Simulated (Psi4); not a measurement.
# HF/STO-3G run of AlCNClOF (SMILES O=C=[N][Al]([F])[Cl])

Aim: the vertical singlet–triplet gap of AlCNClOF at HF/STO-3G, from 2 runs. 

The calculation is run with Psi4 1.11.

1 further run of the same task is left out (set aside as unsound or not needed). Runs told in other sessions of the task aren't counted.

## (1) Starting point

The species is AlCNClOF (6 atoms), meant as a singlet with charge 0. As SMILES, `O=C=[N][Al]([F])[Cl]`. The coordinates come from a PBE0-D4/def2-TZVP relaxation. This is one conformer, not always the lowest.

Bond lengths: O1–C2 1.162 Å, C2–N3 1.197 Å, N3–Al4 1.741 Å, Al4–F5 1.632 Å, Al4–Cl6 2.064 Å. Angles: O1–C2–N3 179.5°, C2–N3–Al4 174.7°, N3–Al4–F5 119.2°, N3–Al4–Cl6 121.4°, F5–Al4–Cl6 119.4°.

## (2) Energy and gradient at HF/STO-3G

Contents of job.py:

```python
import psi4

psi4.set_memory(2200000000)
psi4.set_num_threads(1)
psi4.core.set_output_file('psi4.out', False)

mol = psi4.geometry("""
0 1
O     -1.726000    -0.301300     2.353900
C     -1.034500    -0.244700     1.421600
N     -0.321400    -0.196300     0.461800
Al     0.694800     0.033100    -0.933400
F      1.379200    -1.268200    -1.642400
Cl     1.050000     1.913400    -1.707800
symmetry c1
no_reorient
no_com
""")

options = {'reference': 'rhf', 'puream': True, 'e_convergence': 1e-09, 'd_convergence': 1e-08, 'scf_type': 'pk'}
psi4.set_options(options)

result, w = psi4.gradient("scf/STO-3G", return_wfn=True)
psi4.oeprop(w, "MULLIKEN_CHARGES", "QUADRUPOLE", "WIBERG_LOWDIN_INDICES")
print('gradient / Eh bohr^-1')
print(result.np.round(6))
print(f'energy = {w.energy():.10f} Eh')
```

On the command line:

```sh
$ python job.py
```

psi4.out:

```text
gradient() will perform analytic gradient computation.

   => Loading Basis Set <=

    Name: STO-3G
    Role: ORBITAL
    Keyword: BASIS

         ---------------------------------------------------------
                                   SCF
                              RHF Reference
                        1 Threads,   2098 MiB Core
         ---------------------------------------------------------

  ==> Geometry <==

    Molecular point group: c1
    Full point group: C1

    Geometry (in Angstrom), charge = 0, multiplicity = 1:

       Center              X                  Y                   Z               Mass
    ------------   -----------------  -----------------  -----------------  -----------------
         O           -1.726000000000    -0.301300000000     2.353900000000    15.994914619570
         C           -1.034500000000    -0.244700000000     1.421600000000    12.000000000000
         N           -0.321400000000    -0.196300000000     0.461800000000    14.003074004430
         AL           0.694800000000     0.033100000000    -0.933400000000    26.981538530000
         F            1.379200000000    -1.268200000000    -1.642400000000    18.998403162730
         CL           1.050000000000     1.913400000000    -1.707800000000    34.968852682000

  Running in c1 symmetry.

  Rotational constants: A =      0.13168  B =      0.03545  C =      0.02793 [cm^-1]
  Rotational constants: A =   3947.61145  B =   1062.69878  C =    837.29787 [MHz]
  Nuclear repulsion =  298.716656571062970

  Charge       = 0
  Multiplicity = 1
  Electrons    = 60
  Nalpha       = 30
  Nbeta        = 30

  ==> Algorithm <==

  SCF Algorithm Type is PK.
  DIIS enabled.
  MOM disabled.
  Fractional occupation disabled.
  Guess Type is SAD.
  Energy threshold   = 1.00e-09
  Density threshold  = 1.00e-08
  Integral threshold = 1.00e-12

  ==> Primary Basis <==

  Basis Set: STO-3G
    Blend: STO-3G
    Number of shells: 22
    Number of basis functions: 38
    Number of Cartesian functions: 38
    Spherical Harmonics?: true
    Max angular momentum: 1

  ==> Integral Setup <==

  Using in-core PK algorithm.
   Calculation information:
      Number of atoms:                   6
      Number of AO shells:              22
      Number of primitives:             66
      Number of atomic orbitals:        38
      Number of basis functions:        38

      Integral cutoff                 1.00e-12
      Number of threads:                 1

  Performing in-core PK
  Using 549822 doubles for integral storage.
  We computed 21067 shell quartets total.
  Whereas there are 32131 unique shell quartets.

  ==> DiskJK: Disk-Based J/K Matrices <==

    J tasked:                  Yes
    K tasked:                  Yes
    wK tasked:                  No
    Memory [MiB]:             1573
    Schwarz Cutoff:          1E-12

  Minimum eigenvalue in the overlap matrix is 1.5940229599E-01.
  Reciprocal condition number of the overlap matrix is 8.0351019543E-02.
    Using symmetric orthogonalization.

  ==> Pre-Iterations <==

  SCF Guess: Superposition of Atomic Densities via on-the-fly atomic UHF (no occupation information).

   -------------------------
    Irrep   Nso     Nmo
   -------------------------
     A         38      38
   -------------------------
    Total      38      38
   -------------------------

  ==> Iterations <==

                        Total Energy        Delta E     RMS |[F,P]|

   @RHF iter SAD:  -953.99001572095494   -9.53990e+02   0.00000e+00
   @RHF iter   1:  -956.60746846705467   -2.61745e+00   1.31746e-02 DIIS/ADIIS
   @RHF iter   2:  -956.75700952729960   -1.49541e-01   6.30086e-03 DIIS/ADIIS
   @RHF iter   3:  -956.78603454705262   -2.90250e-02   1.71249e-03 DIIS/ADIIS
   @RHF iter   4:  -956.78846812714517   -2.43358e-03   4.76756e-04 DIIS/ADIIS
   @RHF iter   5:  -956.78876669288240   -2.98566e-04   1.48624e-04 DIIS/ADIIS
   @RHF iter   6:  -956.78880808243798   -4.13896e-05   3.47423e-05 DIIS
   @RHF iter   7:  -956.78881133364234   -3.25120e-06   8.91183e-06 DIIS
   @RHF iter   8:  -956.78881161027732   -2.76635e-07   4.00210e-06 DIIS
   @RHF iter   9:  -956.78881169184399   -8.15667e-08   1.76859e-06 DIIS
   @RHF iter  10:  -956.78881171110379   -1.92598e-08   3.31030e-07 DIIS
   @RHF iter  11:  -956.78881171152750   -4.23711e-10   3.91707e-08 DIIS
   @RHF iter  12:  -956.78881171153103   -3.52429e-12   8.52777e-09 DIIS
  Energy and wave function converged.

  ==> Post-Iterations <==

    Orbital Energies [Eh]
    ---------------------

    Doubly Occupied:

       1A   -103.618658     2A    -57.937200     3A    -25.837346
       4A    -20.308184     5A    -15.266156     6A    -11.201746
       7A    -10.314887     8A     -7.758071     9A     -7.753751
      10A     -7.753464    11A     -4.855328    12A     -3.086248
      13A     -3.085424    14A     -3.084312    15A     -1.434757
      16A     -1.383833    17A     -1.144993    18A     -0.993842
      19A     -0.678833    20A     -0.579259    21A     -0.574069
      22A     -0.572933    23A     -0.504400    24A     -0.464875
      25A     -0.458345    26A     -0.425382    27A     -0.395005
      28A     -0.389561    29A     -0.321552    30A     -0.318310

    Virtual:

      31A      0.265766    32A      0.304120    33A      0.367338
      34A      0.424588    35A      0.575267    36A      0.653777
      37A      0.754711    38A      1.475831

    Final Occupation by Irrep:
              A
    DOCC [    30 ]
    NA   [    30 ]
    NB   [    30 ]

  @RHF Final Energy:  -956.78881171153103

   => Energetics <=

    Nuclear Repulsion Energy =            298.7166565710629698
    One-Electron Energy =               -1926.0094877487990743
    Two-Electron Energy =                 670.5040194662051363
    Total Energy =                       -956.7888117115310251

Computation Completed

Properties will be evaluated at   0.000000,   0.000000,   0.000000 [a0]

Properties computed using the SCF density matrix

 Multipole Moments:

 ------------------------------------------------------------------------------------
     Multipole            Electronic (a.u.)      Nuclear  (a.u.)        Total (a.u.)
 ------------------------------------------------------------------------------------

 L = 1.  Multiply by 2.5417464519 to convert [e a0] to [Debye]
 Dipole X            :        -31.9845891           32.1827918            0.1982027
 Dipole Y            :        -31.3781120           30.7866621           -0.5914499
 Dipole Z            :         47.7445819          -47.9140059           -0.1694240
 Magnitude           :                                                    0.6463759

 ------------------------------------------------------------------------------------

	total time  =          1 seconds =       0.02 minutes

         ------------------------------------------------------------
                                   SCF GRAD
         ------------------------------------------------------------

  ==> Geometry <==

    Molecular point group: c1
    Full point group: C1

    Geometry (in Angstrom), charge = 0, multiplicity = 1:

       Center              X                  Y                   Z               Mass
    ------------   -----------------  -----------------  -----------------  -----------------
         O           -1.726000000000    -0.301300000000     2.353900000000    15.994914619570
         C           -1.034500000000    -0.244700000000     1.421600000000    12.000000000000
         N           -0.321400000000    -0.196300000000     0.461800000000    14.003074004430
         AL           0.694800000000     0.033100000000    -0.933400000000    26.981538530000
         F            1.379200000000    -1.268200000000    -1.642400000000    18.998403162730
         CL           1.050000000000     1.913400000000    -1.707800000000    34.968852682000

  Nuclear repulsion =  298.716656571062970

  ==> Basis Set <==

  Basis Set: STO-3G
    Blend: STO-3G
    Number of shells: 22
    Number of basis functions: 38
    Number of Cartesian functions: 38
    Spherical Harmonics?: true
    Max angular momentum: 1

  ==> DirectJKGrad: Integral-Direct SCF Gradients <==

    Gradient:                    1
    J tasked:                  Yes
    K tasked:                  Yes
    wK tasked:                  No
    Integrals threads:           1
    Schwarz Cutoff:          1E-12

  -Total Gradient:
     Atom            X                  Y                   Z
    ------   -----------------  -----------------  -----------------
       1        0.044357970418     0.004519106608    -0.059952170002
       2       -0.043785498679    -0.005653993246     0.059367598954
       3       -0.018627585089    -0.004804114918     0.025658169871
       4        0.004020705145     0.027214608063    -0.009644323147
       5        0.012584548716    -0.024936457023    -0.012894374053
       6        0.001449859470     0.003660850503    -0.002534901629

	total time  =          1 seconds =       0.02 minutes

Properties will be evaluated at   0.000000,   0.000000,   0.000000 [a0]
OEProp: No title given, name of density matrix used for the following properties is 'SCF density'

 Multipole Moments:

 ------------------------------------------------------------------------------------
     Multipole            Electronic (a.u.)      Nuclear  (a.u.)        Total (a.u.)
 ------------------------------------------------------------------------------------

 L = 1.  Multiply by 2.5417464519 to convert [e a0] to [Debye]
 Dipole X            :        -31.9845891           32.1827918            0.1982027
 Dipole Y            :        -31.3781120           30.7866621           -0.5914499
 Dipole Z            :         47.7445819          -47.9140059           -0.1694240
 Magnitude           :                                                    0.6463759

 L = 2.  Multiply by 1.3450342976 to convert [e a0^2] to [Debye ang]
 Quadrupole XX       :       -291.8128738          261.0976211          -30.7152527
 Quadrupole XY       :        -89.9414051           88.6769980           -1.2644072
 Quadrupole XZ       :        369.3372121         -363.0606440            6.2765681
 Quadrupole YY       :       -314.5629568          278.8400782          -35.7228786
 Quadrupole YZ       :        166.0565617         -162.8483654            3.2081962
 Quadrupole ZZ       :       -546.2018594          511.1282664          -35.0735930
 Traceless XX        :         92.3796895          -89.2577008            3.1219887
 Traceless YY        :         69.6296065          -71.5152437           -1.8856372
 Traceless ZZ        :       -162.0092961          160.7729445           -1.2363516

 ------------------------------------------------------------------------------------
  Mulliken Charges: (a.u.)
   Center  Symbol    Alpha    Beta     Spin     Total
       1     O     4.13284  4.13284  0.00000 -0.26567
       2     C     2.80724  2.80724  0.00000  0.38551
       3     N     3.80008  3.80008  0.00000 -0.60016
       4    AL     5.84732  5.84732  0.00000  1.30536
       5     F     4.67324  4.67324  0.00000 -0.34647
       6    CL     8.73929  8.73929  0.00000 -0.47857

   Total alpha = 30.00000, Total beta = 30.00000, Total charge = -0.00000

  Wiberg Bond Indices using Orthogonal Lowdin Orbitals:

  Irrep: 1 Size: 6 x 6

                 1                   2                   3                   4                   5

    1     0.00000000000000     1.94911953311605     0.37249367159705     0.03079984361267     0.00355996801350
    2     1.94911953311605     0.00000000000000     1.99275415776192     0.01904148305866     0.00499411495824
    3     0.37249367159705     1.99275415776192     0.00000000000000     0.86198185149539     0.02909497487854
    4     0.03079984361267     0.01904148305866     0.86198185149539     0.00000000000000     1.03016271965543
    5     0.00355996801350     0.00499411495824     0.02909497487854     1.03016271965543     0.00000000000000
    6     0.00414140178216     0.00501079122904     0.02494950820380     0.87458190910167     0.04218845716762

                 6

    1     0.00414140178216
    2     0.00501079122904
    3     0.02494950820380
    4     0.87458190910167
    5     0.04218845716762
    6     0.00000000000000

  Atomic Valences:

 #  #
 Irrep: 1
      1:    2.360114418121438
      2:    3.970920080123914
      3:    3.281274163936696
      4:    2.816567806923826
      5:    1.110000234673322
      6:    0.950872067484288
```

The script printed:

```text
gradient / Eh bohr^-1
[[ 0.044358  0.004519 -0.059952]
 [-0.043785 -0.005654  0.059368]
 [-0.018628 -0.004804  0.025658]
 [ 0.004021  0.027215 -0.009644]
 [ 0.012585 -0.024936 -0.012894]
 [ 0.00145   0.003661 -0.002535]]
energy = -956.7888117115 Eh
```

Wall time 2.9 s (1 thread of Intel Xeon Platinum 8259CL at 2.50GHz (Skylake/Cascade Lake), shared host); peak memory 0.18 GiB.

[end of part 1 of 2]
